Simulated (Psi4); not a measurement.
# CH4F2Si (SMILES C[SiH](F)F): HSE06/cc-pVDZ, part 2 of 2

Psi4 1.11.

## 3. The distorted shape, same level

ch4f2si.inp reads:

```
memory 2200 mb

molecule m {
  0 1
  C     -1.13764347     2.60547690    -0.53155728
  Si     0.62228681    -1.46491569     0.34128454
  F      3.62128217    -1.28180123     0.42840091
  F     -0.06689630    -3.37108243    -1.87838777
  H     -0.43145282     3.33736783    -2.32811991
  H     -0.63799989     3.94585964     0.95754690
  H     -3.19687803     2.49719559    -0.63870475
  H     -0.22317666    -2.61859349     2.73821315
  units au
  symmetry c1
  no_reorient
  no_com
}

set {
  basis                cc-pVDZ
  reference            rks
  puream               true
  e_convergence        1e-09
  d_convergence        1e-08
  scf_type             pk
  dft_radial_points    99
  dft_spherical_points 590
}

result, w = gradient("hse06", return_wfn=True)
oeprop(w, "WIBERG_LOWDIN_INDICES", "DIPOLE", "MAYER_INDICES", title="HSE06")
```

Command:

```bash
$ psi4 -n 1 ch4f2si.inp ch4f2si.out
```

ch4f2si.out:

```text
Psi4 1.11 release

gradient() will perform analytic gradient computation.

   => Loading Basis Set <=

    Name: CC-PVDZ
    Role: ORBITAL
    Keyword: BASIS

         ---------------------------------------------------------
                                   SCF
                              RKS Reference
                        1 Threads,   2098 MiB Core
         ---------------------------------------------------------

  ==> Geometry <==

    Molecular point group: c1
    Full point group: C1

    Geometry (in Bohr), charge = 0, multiplicity = 1:

       Center              X                  Y                   Z               Mass
    ------------   -----------------  -----------------  -----------------  -----------------
         C           -1.137643470000     2.605476900000    -0.531557280000    12.000000000000
         SI           0.622286810000    -1.464915690000     0.341284540000    27.976926534650
         F            3.621282170000    -1.281801230000     0.428400910000    18.998403162730
         F           -0.066896300000    -3.371082430000    -1.878387770000    18.998403162730
         H           -0.431452820000     3.337367830000    -2.328119910000     1.007825032230
         H           -0.637999890000     3.945859640000     0.957546900000     1.007825032230
         H           -3.196878030000     2.497195590000    -0.638704750000     1.007825032230
         H           -0.223176660000    -2.618593490000     2.738213150000     1.007825032230

  Running in c1 symmetry.

  Rotational constants: A =      0.21879  B =      0.10381  C =      0.07937 [cm^-1]
  Rotational constants: A =   6559.13090  B =   3112.05611  C =   2379.33069 [MHz]
  Nuclear repulsion =  171.564865420333319

  Charge       = 0
  Multiplicity = 1
  Electrons    = 42
  Nalpha       = 21
  Nbeta        = 21

  ==> Algorithm <==

  SCF Algorithm Type is PK.
  DIIS enabled.
  MOM disabled.
  Fractional occupation disabled.
  Guess Type is SAD.
  Energy threshold   = 1.00e-09
  Density threshold  = 1.00e-08
  Integral threshold = 1.00e-12

  ==> Primary Basis <==

  Basis Set: CC-PVDZ
    Blend: CC-PVDZ
    Number of shells: 38
    Number of basis functions: 80
    Number of Cartesian functions: 84
    Spherical Harmonics?: true
    Max angular momentum: 2

  ==> DFT Potential <==

   => LibXC <=

    Version 7.1.2

   => Composite Functional: HSE06 <=

    HSE06 Hyb-GGA Exchange-Correlation Functional

    Deriv               =              1
    GGA                 =           TRUE
    Meta                =          FALSE

    Exchange Hybrid     =           TRUE
    MP2 Hybrid          =          FALSE

   => Exchange Functionals <=

    1.0000   short-range part of the PBE (default w=0 gives PBEh) [omega = 0.1100]
    -0.2500   short-range part of the PBE (default w=0 gives PBEh) [omega = 0.1100]

   => Exact (HF) Exchange <=

    -0.2500            HF,LR [omega = 0.1100]
    0.2500               HF

   => Correlation Functionals <=

    1.0000   Perdew, Burke & Ernzerhof

   => LibXC Density Thresholds  <==

    XC_HYB_GGA_XC_HSE06:  1.00E-15

   => Molecular Quadrature <=

    Radial Scheme          =       TREUTLER
    Pruning Scheme         =           NONE
    Nuclear Scheme         =       TREUTLER

    Blocking Scheme        =         OCTREE
    BS radius alpha        =              1
    Pruning alpha          =              1
    Radial Points          =             99
    Spherical Points       =            590
    Total Points           =         446044
    Total Blocks           =           3220
    Max Points             =            256
    Max Functions          =             80
    Weights Tolerance      =       1.00E-15

  ==> Integral Setup <==

  Using in-core PK algorithm.
   Calculation information:
      Number of atoms:                   8
      Number of AO shells:              38
      Number of primitives:            136
      Number of atomic orbitals:        84
      Number of basis functions:        80

      Integral cutoff                 1.00e-12
      Number of threads:                 1

  Performing in-core PK
  Using 15751260 doubles for integral storage.
  We computed 256748 shell quartets total.
  Whereas there are 274911 unique shell quartets.

  Computing range-separated integrals for PK
  We computed 256748 wK shell quartets total.
  Whereas there are 274911 wK unique shell quartets.

  ==> DiskJK: Disk-Based J/K Matrices <==

    J tasked:                  Yes
    K tasked:                  Yes
    wK tasked:                 Yes
    Omega:               1.100E-01
    Memory [MiB]:              775
    Schwarz Cutoff:          1E-12

  Cached 100.0% of DFT collocation blocks in 0.780 [GiB].

  Minimum eigenvalue in the overlap matrix is 2.4174332911E-02.
  Reciprocal condition number of the overlap matrix is 5.2433704478E-03.
    Using symmetric orthogonalization.

  ==> Pre-Iterations <==

  SCF Guess: Superposition of Atomic Densities via on-the-fly atomic UHF (no occupation information).

   -------------------------
    Irrep   Nso     Nmo
   -------------------------
     A         80      80
   -------------------------
    Total      80      80
   -------------------------

  ==> Iterations <==

                        Total Energy        Delta E     RMS |[F,P]|

   @RKS iter SAD:  -528.63646820271310   -5.28636e+02   0.00000e+00
   @RKS iter   1:  -529.17755234359811   -5.41084e-01   9.18737e-03 DIIS/ADIIS
   @RKS iter   2:  -528.91205802561149    2.65494e-01   1.20108e-02 DIIS/ADIIS
   @RKS iter   3:  -529.43619667120436   -5.24139e-01   6.39429e-04 DIIS/ADIIS
   @RKS iter   4:  -529.43799487630918   -1.79821e-03   2.09371e-04 DIIS/ADIIS
   @RKS iter   5:  -529.43818341021210   -1.88534e-04   3.08981e-05 DIIS
   @RKS iter   6:  -529.43818726278687   -3.85257e-06   4.72599e-06 DIIS
   @RKS iter   7:  -529.43818731219346   -4.94066e-08   2.61889e-06 DIIS
   @RKS iter   8:  -529.43818732920704   -1.70136e-08   5.83935e-07 DIIS
   @RKS iter   9:  -529.43818733014984   -9.42805e-10   8.18266e-08 DIIS
   @RKS iter  10:  -529.43818733018111   -3.12639e-11   1.33185e-08 DIIS
   @RKS iter  11:  -529.43818733017690    4.20641e-12   1.14233e-09 DIIS
  Energy and wave function converged.

  ==> Post-Iterations <==

   Electrons on quadrature grid:
      Ntotal   =   41.9999958749 ; deviation = -4.125e-06

    Orbital Energies [Eh]
    ---------------------

    Doubly Occupied:

       1A    -66.363421     2A    -24.773699     3A    -24.773693
       4A    -10.238022     5A     -5.414952     6A     -3.751629
       7A     -3.749188     8A     -3.746435     9A     -1.228280
      10A     -1.208837    11A     -0.687331    12A     -0.574894
      13A     -0.496630    14A     -0.480048    15A     -0.465584
      16A     -0.434581    17A     -0.422254    18A     -0.399878
      19A     -0.396261    20A     -0.392272    21A     -0.286983

    Virtual:

      22A     -0.012500    23A      0.025510    24A      0.042575
      25A      0.081688    26A      0.116806    27A      0.132215
      28A      0.134298    29A      0.238154    30A      0.311685
      31A      0.338188    32A      0.347524    33A      0.350862
      34A      0.403664    35A      0.434544    36A      0.508403
      37A      0.517814    38A      0.522095    39A      0.604256
      40A      0.654705    41A      0.657841    42A      0.694734
      43A      0.705900    44A      0.800999    45A      0.971162
      46A      0.974791    47A      1.085555    48A      1.190956
      49A      1.220623    50A      1.222275    51A      1.309006
      52A      1.319092    53A      1.326611    54A      1.410143
      55A      1.438614    56A      1.461564    57A      1.488349
      58A      1.591485    59A      1.604579    60A      1.699509
      61A      1.703461    62A      1.912102    63A      1.940849
      64A      2.105125    65A      2.123742    66A      2.198414
      67A      2.289875    68A      2.413958    69A      2.454745
      70A      2.455253    71A      3.523044    72A      3.539938
      73A      3.547095    74A      3.550391    75A      3.563076
      76A      3.621372    77A      3.639865    78A      3.710440
      79A      3.844490    80A      3.852242

    Final Occupation by Irrep:
              A
    DOCC [    21 ]
    NA   [    21 ]
    NB   [    21 ]

  @RKS Final Energy:  -529.43818733017690

   => Energetics <=

    Nuclear Repulsion Energy =            171.5648654203333194
    One-Electron Energy =               -1074.6718866864216579
    Two-Electron Energy =                 411.0041170169158136
    DFT Exchange-Correlation Energy =     -37.3352830810042775
    Empirical Dispersion Energy =           0.0000000000000000
    VV10 Nonlocal Energy =                  0.0000000000000000
    Total Energy =                       -529.4381873301769019

Computation Completed

Properties will be evaluated at   0.000000,   0.000000,   0.000000 [a0]

Properties computed using the SCF density matrix

 Multipole Moments:

 ------------------------------------------------------------------------------------
     Multipole            Electronic (a.u.)      Nuclear  (a.u.)        Total (a.u.)
 ------------------------------------------------------------------------------------

 L = 1.  Multiply by 2.5417464519 to convert [e a0] to [Debye]
 Dipole X            :        -29.7997255           29.3861199           -0.4136055
 Dipole Y            :         39.9358818          -39.5900816            0.3458002
 Dipole Z            :         11.0804183          -10.7323065            0.3481118
 Magnitude           :                                                    0.6417391

 ------------------------------------------------------------------------------------

	total time  =         55 seconds =       0.92 minutes

         ------------------------------------------------------------
                                   SCF GRAD
         ------------------------------------------------------------

  ==> Geometry <==

    Molecular point group: c1
    Full point group: C1

    Geometry (in Bohr), charge = 0, multiplicity = 1:

       Center              X                  Y                   Z               Mass
    ------------   -----------------  -----------------  -----------------  -----------------
         C           -1.137643470000     2.605476900000    -0.531557280000    12.000000000000
         SI           0.622286810000    -1.464915690000     0.341284540000    27.976926534650
         F            3.621282170000    -1.281801230000     0.428400910000    18.998403162730
         F           -0.066896300000    -3.371082430000    -1.878387770000    18.998403162730
         H           -0.431452820000     3.337367830000    -2.328119910000     1.007825032230
         H           -0.637999890000     3.945859640000     0.957546900000     1.007825032230
         H           -3.196878030000     2.497195590000    -0.638704750000     1.007825032230
         H           -0.223176660000    -2.618593490000     2.738213150000     1.007825032230

  Nuclear repulsion =  171.564865420333319

  ==> Basis Set <==

  Basis Set: CC-PVDZ
    Blend: CC-PVDZ
    Number of shells: 38
    Number of basis functions: 80
    Number of Cartesian functions: 84
    Spherical Harmonics?: true
    Max angular momentum: 2

  ==> DirectJKGrad: Integral-Direct SCF Gradients <==

    Gradient:                    1
    J tasked:                  Yes
    K tasked:                  Yes
    wK tasked:                 Yes
    Omega:               1.100E-01
    Integrals threads:           1
    Schwarz Cutoff:          1E-12

  ==> DFT Potential <==

   => LibXC <=

    Version 7.1.2

   => Composite Functional: HSE06 <=

    HSE06 Hyb-GGA Exchange-Correlation Functional

    Deriv               =              1
    GGA                 =           TRUE
    Meta                =          FALSE

    Exchange Hybrid     =           TRUE
    MP2 Hybrid          =          FALSE

   => Exchange Functionals <=

    1.0000   short-range part of the PBE (default w=0 gives PBEh) [omega = 0.1100]
    -0.2500   short-range part of the PBE (default w=0 gives PBEh) [omega = 0.1100]

   => Exact (HF) Exchange <=

    -0.2500            HF,LR [omega = 0.1100]
    0.2500               HF

   => Correlation Functionals <=

    1.0000   Perdew, Burke & Ernzerhof

   => LibXC Density Thresholds  <==

    XC_HYB_GGA_XC_HSE06:  1.00E-15

   => Molecular Quadrature <=

    Radial Scheme          =       TREUTLER
    Pruning Scheme         =           NONE
    Nuclear Scheme         =       TREUTLER

    Blocking Scheme        =         OCTREE
    BS radius alpha        =              1
    Pruning alpha          =              1
    Radial Points          =             99
    Spherical Points       =            590
    Total Points           =         446044
    Total Blocks           =           3220
    Max Points             =            256
    Max Functions          =             80
    Weights Tolerance      =       1.00E-15

  -Total Gradient:
     Atom            X                  Y                   Z
    ------   -----------------  -----------------  -----------------
       1       -0.021208922055     0.049093730860    -0.010554476459
       2        0.048881588552    -0.077956504920    -0.007516344180
       3       -0.032707621972    -0.004570163252    -0.000548646250
       4        0.008921864076     0.019002210606     0.025472132775
       5       -0.005813756226     0.004649201379     0.005089407213
       6       -0.005079303568     0.002173224771    -0.006968325934
       7        0.004515206866     0.007603983559    -0.000993058338
       8        0.002545010615    -0.000073044448    -0.003997220782

	total time  =         39 seconds =       0.65 minutes

Properties will be evaluated at   0.000000,   0.000000,   0.000000 [a0]

Properties computed using the HSE06 density matrix

 Multipole Moments:

 ------------------------------------------------------------------------------------
     Multipole            Electronic (a.u.)      Nuclear  (a.u.)        Total (a.u.)
 ------------------------------------------------------------------------------------

 L = 1.  Multiply by 2.5417464519 to convert [e a0] to [Debye]
 Dipole X            :        -29.7997255           29.3861199           -0.4136055
 Dipole Y            :         39.9358818          -39.5900816            0.3458002
 Dipole Z            :         11.0804183          -10.7323065            0.3481118
 Magnitude           :                                                    0.6417391

 ------------------------------------------------------------------------------------

  Mayer Bond Indices:

  Irrep: 1 Size: 8 x 8

                 1                   2                   3                   4                   5

    1     0.00000000000000     0.89815905975671     0.02337831474579     0.02337960871743     0.97653090625857
    2     0.89815905975671     0.00000000000000     1.12475136376384     1.12473384395699     0.00916442372663
    3     0.02337831474579     1.12475136376384     0.00000000000000     0.01387035578783     0.00013088610376
    4     0.02337960871743     1.12473384395699     0.01387035578783     0.00000000000000     0.00013244851562
    5     0.97653090625857     0.00916442372663     0.00013088610376     0.00013244851562     0.00000000000000
    6     0.97642172262067     0.00815321032889     0.00006055969599     0.00182220137500    -0.00320747149380
    7     0.97642467802600     0.00815422687730     0.00182203598169     0.00005918997415    -0.00320959978166
    8     0.03996736021538     0.89024633742274     0.00771255794061     0.00771469237266     0.00249459922751

                 6                   7                   8

    1     0.97642172262067     0.97642467802600     0.03996736021538
    2     0.00815321032889     0.00815422687730     0.89024633742274
    3     0.00006055969599     0.00182203598169     0.00771255794061
    4     0.00182220137500     0.00005918997415     0.00771469237266
    5    -0.00320747149380    -0.00320959978166     0.00249459922751
    6     0.00000000000000    -0.00361716994950     0.00038675043596
    7    -0.00361716994950     0.00000000000000     0.00038540119480
    8     0.00038675043596     0.00038540119480     0.00000000000000

  Atomic Valences:

 #  #
 Irrep: 1
      1:    3.914261650340541
      2:    4.063362465833100
      3:    1.171726074019509
      4:    1.171712340699687
      5:    0.982036192556627
      6:    0.980019803013218
      7:    0.980018762322784
      8:    0.948907698809654

  Wiberg Bond Indices using Orthogonal Lowdin Orbitals:

  Irrep: 1 Size: 8 x 8

                 1                   2                   3                   4                   5

    1     0.00000000000000     0.90330172028576     0.03069860774072     0.03069926832468     1.00311857200437
    2     0.90330172028576     0.00000000000000     1.48546302332793     1.48542954152366     0.02817185888451
    3     0.03069860774072     1.48546302332793     0.00000000000000     0.03179795910139     0.00105226999540
    4     0.03069926832468     1.48542954152366     0.03179795910139     0.00000000000000     0.00105269902574
    5     1.00311857200437     0.02817185888451     0.00105226999540     0.00105269902574     0.00000000000000
    6     1.00351673043450     0.02958006976625     0.00126971972754     0.00257357245867     0.04008647690888
    7     1.00351747500791     0.02958103264384     0.00257363998388     0.00126992693863     0.04009144846586
    8     0.02958081794314     0.96957575045827     0.02121969021588     0.02121833549128     0.00301051310764

                 6                   7                   8

    1     1.00351673043450     1.00351747500791     0.02958081794314
    2     0.02958006976625     0.02958103264384     0.96957575045827
    3     0.00126971972754     0.00257363998388     0.02121969021588
    4     0.00257357245867     0.00126992693863     0.02121833549128
    5     0.04008647690888     0.04009144846586     0.00301051310764
    6     0.00000000000000     0.04006540252211     0.00115628327536
    7     0.04006540252211     0.00000000000000     0.00115570507277
    8     0.00115628327536     0.00115570507277     0.00000000000000

  Atomic Valences:

 #  #
 Irrep: 1
      1:    4.004433191741103
      2:    4.931102996890234
      3:    1.574074910092740
      4:    1.574041302864054
      5:    1.116583838392405
      6:    1.118248255093312
      7:    1.118254630635005
      8:    1.046917095564340

    Psi4 run time: 0:01:33.67
```

It took 95 s on 1 thread of Intel Xeon Platinum 8259CL at 2.50GHz (Skylake/Cascade Lake), shared host; peak memory 1.2 GiB.

## 4. Results

What follows sums up all 2 parts.

Level: HSE06/cc-pVDZ.

```
                                                          quantity          value
                                         first shape: total energy  -529.49043 Eh
                                        first shape: dipole moment         2.21 D
                                          first shape: HOMO energy       -8.85 eV
                                          first shape: LUMO energy        1.21 eV
                                        first shape: HOMO–LUMO gap       10.06 eV
                             first shape: largest force on an atom     1.947 eV/Å
                                     distorted shape: total energy  -529.43819 Eh
                                    distorted shape: dipole moment         1.63 D
                                      distorted shape: HOMO energy       -7.81 eV
                                      distorted shape: LUMO energy       -0.34 eV
                                    distorted shape: HOMO–LUMO gap        7.47 eV
                         distorted shape: largest force on an atom     4.747 eV/Å
energy change with the C1–Si2 bond stretched from 1.840 to 2.392 Å       1.422 eV
```

With the C1–Si2 bond stretched from 1.840 to 2.392 Å the energy rises by 1.42 eV (33 kcal/mol). The first shape isn't relaxed at this level, so the change isn't measured from a minimum. The largest force (first shape) is 1.95 eV/Å: the shape isn't a stationary point for this species at this level.
